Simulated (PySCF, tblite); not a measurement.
**C4H6ClGeO2−: geometry, infrared bands and NMR shifts**

Aim: predict the infrared bands and NMR shifts of C4H6ClGeO2− (`O=C([O-])[C@@H]1C[C@H](Cl)[GeH2]1`).

Programs: tblite 0.8.0 and PySCF 2.14.0, with density-fitted response routines of our own. Each step states its level of theory. These are calculated values for one molecule in the gas phase, unless marked as measured. Atoms are numbered from 0 throughout.

### Step 1. The starting structure

14 atoms, charge -1, multiplicity 1; geometry from: force field or distance geometry start.

Bonds of the start (Å): O0–C1 1.28, C1–O2 1.37, C1–C3 1.50, C3–C4 1.53, C4–C5 1.53, C5–Cl6 1.78, C5–Ge7 1.95, Ge7–C3 1.94, C3–H8 1.13, C4–H9 1.11, C4–H10 1.11, C5–H11 1.11, Ge7–H12 1.55, Ge7–H13 1.55.

### Step 2. Optimising the geometry with GFN2-xTB

Job settings and geometry (Å):

```
{"job": {"kind": "relax", "xc": "GFN2-xTB", "basis": "xTB"}, "charge": -1, "multiplicity": 1}
O      2.953900     0.633800     0.462100
C      1.778900     0.705500    -0.027700
O      1.500300     1.664100    -0.970200
C      0.728500    -0.253500     0.435700
C      0.015100    -0.983600    -0.700200
C     -1.384100    -0.400700    -0.463400
Cl    -1.928600     0.650900    -1.798400
Ge    -0.850300     0.667800     1.077800
H      1.113900    -0.976100     1.210600
H      0.416500    -0.724600    -1.706700
H      0.018300    -2.084400    -0.554500
H     -2.129800    -1.180500    -0.192200
H     -0.844100     2.187900     0.796700
H     -1.389100     0.093100     2.408400
```

Command:

```bash
$ OMP_NUM_THREADS=1 python probes_run.py task.json out
```

The driver reads the jobs from task.json and runs them one after another.

Log:

```text
step      E/eV     max force
  0    -718.45566    5.880
  1    -719.11586    1.075
  2    -719.18906    1.054
  3    -719.32171    1.910
  4    -719.37560    0.881
  5    -719.41722    0.959
  6    -719.46645    0.566
  7    -719.48422    0.350
  8    -719.50129    0.413
  9    -719.50951    0.345
 10    -719.51676    0.209
 11    -719.52353    0.215
 12    -719.53190    0.390
 13    -719.54028    0.379
 14    -719.54761    0.249
 15    -719.55329    0.190
 16    -719.55813    0.187
 17    -719.56275    0.216
 18    -719.56811    0.226
 19    -719.57568    0.291
 20    -719.58637    0.344
 21    -719.60012    0.426
 22    -719.61680    0.436
 23    -719.63259    0.317
 24    -719.64293    0.435
 25    -719.64464    0.701
 26    -719.65513    0.150
 27    -719.65819    0.152
 28    -719.66278    0.182
 29    -719.66581    0.191
 30    -719.67329    0.204
 31    -719.68234    0.286
 32    -719.69313    0.303
 33    -719.70270    0.238
 34    -719.70690    0.665
 35    -719.71353    0.282
 36    -719.71864    0.157
 37    -719.72241    0.087
 38    -719.72570    0.124
 39    -719.72722    0.101
 40    -719.72841    0.103
 41    -719.72925    0.081
 42    -719.73002    0.064
 43    -719.73064    0.062
 44    -719.73134    0.077
 45    -719.73220    0.097
 46    -719.73344    0.106
 47    -719.73508    0.133
 48    -719.73680    0.117
 49    -719.73823    0.115
 50    -719.73952    0.113
 51    -719.74094    0.127
 52    -719.74229    0.214
 53    -719.74430    0.154
 54    -719.74598    0.120
 55    -719.74697    0.070
 56    -719.74763    0.078
 57    -719.74859    0.087
 58    -719.74934    0.080
 59    -719.74993    0.068
 60    -719.75035    0.055
 61    -719.75071    0.053
 62    -719.75098    0.088
 63    -719.75125    0.058
 64    -719.75152    0.043
 65    -719.75189    0.042
 66    -719.75204    0.041
 67    -719.75232    0.043
 68    -719.75256    0.048
 69    -719.75288    0.050
 70    -719.75317    0.050
 71    -719.75348    0.065
 72    -719.75390    0.069
 73    -719.75457    0.064
 74    -719.75550    0.072
 75    -719.75649    0.072
 76    -719.75740    0.082
 77    -719.75831    0.091
 78    -719.75693    0.450
 79    -719.75993    0.079
 80    -719.76062    0.074
 81    -719.76271    0.103
 82    -719.76374    0.112
 83    -719.76835    0.122
 84    -719.77076    0.110
 85    -719.77241    0.123
 86    -719.77360    0.157
 87    -719.77463    0.113
 88    -719.77647    0.068
 89    -719.77718    0.072
 90    -719.77792    0.073
 91    -719.77841    0.093
 92    -719.77889    0.079
 93    -719.77936    0.070
 94    -719.77979    0.057
 95    -719.78023    0.048
 96    -719.78070    0.060
 97    -719.78119    0.082
 98    -719.78172    0.097
 99    -719.78238    0.100
100    -719.78333    0.089
101    -719.78461    0.091
102    -719.78574    0.075
103    -719.78627    0.053
104    -719.78645    0.046
105    -719.78654    0.045
106    -719.78664    0.046
107    -719.78681    0.050
108    -719.78708    0.064
109    -719.78722    0.059
110    -719.78736    0.058
111    -719.78750    0.045
112    -719.78768    0.037
113    -719.78787    0.031
114    -719.78806    0.033
115    -719.78822    0.029
116    -719.78840    0.028
117    -719.78859    0.034
118    -719.78880    0.035
119    -719.78901    0.037
120    -719.78919    0.036
121    -719.78932    0.026
122    -719.78938    0.016
123    -719.78940    0.014
124    -719.78941    0.012
125    -719.78943    0.012
126    -719.78945    0.015
127    -719.78949    0.017
128    -719.78951    0.010
129    -719.78952    0.007
```

Along the way: (not every step is listed)

```csv
step,energy from step 0 (eV),largest force (eV/Å)
0,0.0000,5.8796
1,-0.6602,1.0751
2,-0.7334,1.0537
3,-0.8661,1.9101
4,-0.9199,0.8808
5,-0.9616,0.9591
6,-1.0108,0.5663
7,-1.0286,0.3498
8,-1.0456,0.4130
19,-1.1200,0.2912
30,-1.2176,0.2043
41,-1.2736,0.0809
52,-1.2866,0.2137
63,-1.2956,0.0576
74,-1.2998,0.0716
85,-1.3168,0.1228
96,-1.3250,0.0601
107,-1.3311,0.0502
118,-1.3331,0.0346
124,-1.3338,0.0119
125,-1.3338,0.0115
126,-1.3338,0.0149
127,-1.3338,0.0169
128,-1.3338,0.0103
129,-1.3339,0.0070
```

Close pairs (by a distance rule), those that changed most:

```csv
bond,before (Å),after (Å),change (Å)
C1–O2,1.373,1.258,-0.115
C5–Ge7,1.950,2.053,+0.104
C1–C3,1.496,1.560,+0.064
C3–Ge7,1.937,1.989,+0.051
O0–C1,1.275,1.225,-0.050
Ge7–H12,1.546,1.505,-0.041
C3–H8,1.127,1.092,-0.036
C4–H9,1.114,1.092,-0.022
```

The end geometry stands in the next job.

### Step 3. Vibrational analysis with GFN2-xTB

Job settings and geometry (Å):

```
{"job": {"kind": "ir", "xc": "GFN2-xTB", "basis": "xTB"}, "charge": -1, "multiplicity": 1}
O      3.036988     0.218315    -0.156591
C      1.971206     0.615730     0.298475
O      1.672464     1.759558     0.728931
C      0.759209    -0.358757     0.423569
C      0.026614    -0.830610    -0.841116
C     -1.416617    -0.548637    -0.419481
Cl    -2.504349    -0.207115    -1.796740
Ge    -0.728601     0.875237     0.890464
H      0.980848    -1.188901     1.096775
H      0.304817    -0.192509    -1.682278
H      0.224982    -1.868961    -1.121222
H     -1.852218    -1.426787     0.064546
H     -0.975684     2.220311     0.262713
H     -1.500338     0.932654     2.229789
```

Log:

```text
mode    cm-1     km/mol
  1      51.7      3.92
  2      64.9      2.38
  3      94.6     36.78
  4     127.9     18.60
  5     218.1      5.78
  6     282.5      2.76
  7     327.5     12.67
  8     386.8      6.73
  9     394.4     18.01
 10     443.4     34.14
 11     524.0    158.33
 12     614.7     60.21
 13     644.0     65.39
 14     678.1     23.98
 15     717.9     49.05
 16     747.1     54.82
 17     826.4    245.77
 18     842.5    113.60
 19     920.8     61.65
 20    1014.5      5.33
 21    1016.2      2.40
 22    1047.5      2.17
 23    1093.8     28.44
 24    1156.0      1.30
 25    1220.0      0.94
 26    1239.9     31.01
 27    1267.1      7.57
 28    1282.9    264.15
 29    1496.1      0.27
 30    1656.6    636.33
 31    1748.8    746.97
 32    1951.7    374.23
 33    2902.4     33.69
 34    2922.7     30.78
 35    2938.4    141.84
 36    2971.5     41.01
```

Which atoms move in the most intense modes:

```csv
cm⁻¹,km/mol,atoms
524,158.3,"H13 64 %, C5 18 %"
826,245.8,"H13 29 %, H12 27 %, C1 11 %"
842,113.6,"H8 18 %, H13 15 %, C1 11 %, H12 11 %"
1283,264.1,"O2 39 %, C1 38 %, O0 19 %"
1657,636.3,H13 96 %
1749,747.0,"C1 69 %, O0 24 %"
1952,374.2,H12 96 %
2938,141.8,"H10 57 %, H8 30 %"
```

### Step 4. NMR shieldings: PBE0/pcSseg-1

The job, as its differences from that of step 3:

```diff
@@ -1,2 +1,2 @@
-{"job": {"kind": "ir", "xc": "GFN2-xTB", "basis": "xTB"}, "charge": -1, "multiplicity": 1}
+{"job": {"kind": "nmr", "xc": "PBE0", "basis": "pcSseg-1"}, "charge": -1, "multiplicity": 1}
 O      3.036988     0.218315    -0.156591
```

Level: GIAO PBE0/pcSseg-1 NMR shielding, non-relativistic, gas phase.

Log:

```text
coarse grid: 59648 points
cycle   1  E = -2842.4373930018  dE =  4.978e-01  |g| = 1.353e+00  |ddm| = 3.705e+00
cycle   2  E = -2841.6010917157  dE =  8.363e-01  |g| = 2.345e+00  |ddm| = 4.239e+00
cycle   3  E = -2842.6640969641  dE = -1.063e+00  |g| = 3.958e-01  |ddm| = 3.799e+00
cycle   4  E = -2842.6938481412  dE = -2.975e-02  |g| = 1.444e-01  |ddm| = 5.085e-01
cycle   5  E = -2842.6969639949  dE = -3.116e-03  |g| = 7.811e-02  |ddm| = 2.126e-01
cycle   6  E = -2842.6983407931  dE = -1.377e-03  |g| = 2.337e-02  |ddm| = 8.793e-02
cycle   7  E = -2842.6984192360  dE = -7.844e-05  |g| = 1.062e-02  |ddm| = 2.430e-02
cycle   8  E = -2842.6984418860  dE = -2.265e-05  |g| = 1.281e-03  |ddm| = 9.662e-03
cycle   9  E = -2842.6984423457  dE = -4.596e-07  |g| = 4.727e-04  |ddm| = 2.871e-03
final grid: 124264 points
cycle  10  E = -2842.6984558442  dE = -2.926e-08  |g| = 5.997e-04  |ddm| = 2.176e-03
cycle  11  E = -2842.6984557430  dE =  1.012e-07  |g| = 9.806e-04  |ddm| = 1.553e-03
cycle  12  E = -2842.6984559069  dE = -1.639e-07  |g| = 1.998e-04  |ddm| = 9.081e-04
cycle  13  E = -2842.6984559141  dE = -7.199e-09  |g| = 2.227e-05  |ddm| = 1.614e-04
cycle  14  E = -2842.6984559142  dE = -8.549e-11  |g| = 4.847e-06  |ddm| = 2.721e-05
converged SCF energy = -2842.6984559142

GIAO shielding tensors (ppm)
atom      isotropic    diamagn.    paramagn.     s11        s22        s33       span
  0 O        3.356     402.639    -399.283   -217.436    -77.664    305.168    522.604
  1 C       12.298     242.465    -230.167    -74.085     41.461     69.518    143.603
  2 O      -73.029     406.136    -479.165   -240.393    -41.732     63.038    303.432
  3 C      116.073     252.969    -136.896     39.677    137.318    171.226    131.549
  4 C      143.779     246.717    -102.938    119.220    142.210    169.908     50.687
  5 C      134.048     249.127    -115.078     92.180    134.349    175.616     83.436
  6 Cl     831.068    1146.339    -315.271    639.387    776.433   1077.383    437.996
  7 Ge    1495.922    2754.118   -1258.196   1380.628   1506.643   1600.496    219.869
  8 H       27.900      32.270      -4.370     24.747     28.372     30.580      5.833
  9 H       29.046      30.450      -1.404     26.503     29.002     31.632      5.130
 10 H       29.239      30.856      -1.616     25.200     27.705     34.813      9.613
 11 H       28.302      31.327      -3.025     23.372     29.539     31.993      8.621
 12 H       26.736      28.926      -2.190     21.747     22.625     35.836     14.088
 13 H       26.842      28.967      -2.126     21.534     21.700     37.291     15.757
```

Wall time 41 s (1 thread of Arm Neoverse V1, shared host); peak memory 0.82 GiB.

The references, computed at this level on geometries of the same kind, shield at (ppm): ¹H TMS 31.72, ¹³C TMS 186.9, ¹⁷O H2O 336.1, ⁷³Ge GeMe4 1331, ³⁵Cl HCl 950. Their shielding less the atom's gives the shift. The references are single molecules in the gas phase, so shifts against H2O, NH3, PH3, H3PO4 or CFCl3 are not on the usual liquid scales and can be off by tens of ppm.

```csv
atoms,environment,σ (ppm),δ (ppm)
C1,carboxylate carbon,12.3,174.6
C3,"sp3 CH bonded to Ge, α to a carbonyl",116.1,70.9
C5,sp3 CH bonded to Cl and Ge,134.0,52.9
C4,sp3 CH2 in a ring,143.8,43.1
H12,"hydrogen on a germanium bonded to 2 C, in a 4-membered ring",26.74,4.98
H13,"hydrogen on a germanium bonded to 2 C, in a 4-membered ring",26.84,4.88
H8,"hydrogen on an sp3 CH bonded to Ge, α to a carbonyl",27.90,3.82
H11,hydrogen on an sp3 CH bonded to Cl and Ge,28.30,3.42
H9,hydrogen on an sp3 CH2 in a ring,29.05,2.67
H10,hydrogen on an sp3 CH2 in a ring,29.24,2.48
O2,carboxylate oxygen,-73.0,409.1
O0,carboxylate oxygen,3.4,332.7
Cl6,chlorine bonded to C,831,119
Ge7,"germanium bonded to 2 C, 2 H, in a 4-membered ring",1496,-165
```

Charges from the same density, by scheme (e):

```csv
atoms,Mulliken,IAO,Hirshfeld,ESP fit
O0,-0.54,-0.61,-0.42,-0.73
C1,0.53,0.51,0.11,0.78
O2,-0.57,-0.64,-0.39,-0.70
C3,-0.56,-0.40,-0.13,-0.30
C4,-0.07,-0.26,-0.10,-0.03
C5,-0.45,-0.36,-0.11,-0.36
Cl6,-0.21,-0.18,-0.17,-0.25
Ge7,0.54,0.62,0.29,0.39
```

Mayer bond orders: O0–C1 1.83, C1–O2 1.58, C1–C3 0.83, C3–C4 0.93, C4–C5 0.95, C5–Cl6 0.90, C5–Ge7 0.76, Ge7–C3 0.91.

Ring of atoms C3, C4, C5, Ge7: NICS(0) -3.0, NICS(1) -2.5, NICS(1)zz 2.7 ppm (means of both faces; NICS(1) differs between them: -5.1 and 0.1).


### Step 5. Outcome

| quantity | value |
| --- | --- |
| strongest single infrared mode (GFN2-xTB) | 1749 cm⁻¹, 747 km/mol |
| zero-point energy (GFN2-xTB) | 54.1 kcal/mol |
| ¹³C shifts against TMS (PBE0/pcSseg-1) | 174.6, 70.9, 52.9, 43.1 ppm |
| ¹H shifts against TMS (PBE0/pcSseg-1) | 4.98, 4.88, 3.82, 3.42, 2.67, 2.48 ppm |
| ¹⁷O shifts against H2O (PBE0/pcSseg-1) | 409.1, 332.7 ppm |
| ³⁵Cl shifts against HCl (PBE0/pcSseg-1) | 119 ppm |
| ⁷³Ge shifts against GeMe4 (PBE0/pcSseg-1) | -165 ppm |

In words: Over 129 steps the energy fell by 1.334 eV; of the close pairs, C1–O2 changed most, 1.373 to 1.258 Å. All 36 modes are real, so the xTB geometry is a minimum. The strongest single mode, at 1749 cm⁻¹, moves mainly C1. Unscaled tight-binding wavenumbers are off by several per cent, some by more. Its intensities can rank the bands wrongly. At PBE0/pcSseg-1: Shielding is most anisotropic at O0 (span 523 ppm, paramagnetic term -399 ppm). Spin-orbit coupling is left out, which matters for shieldings and couplings at and beside the heavy atoms.
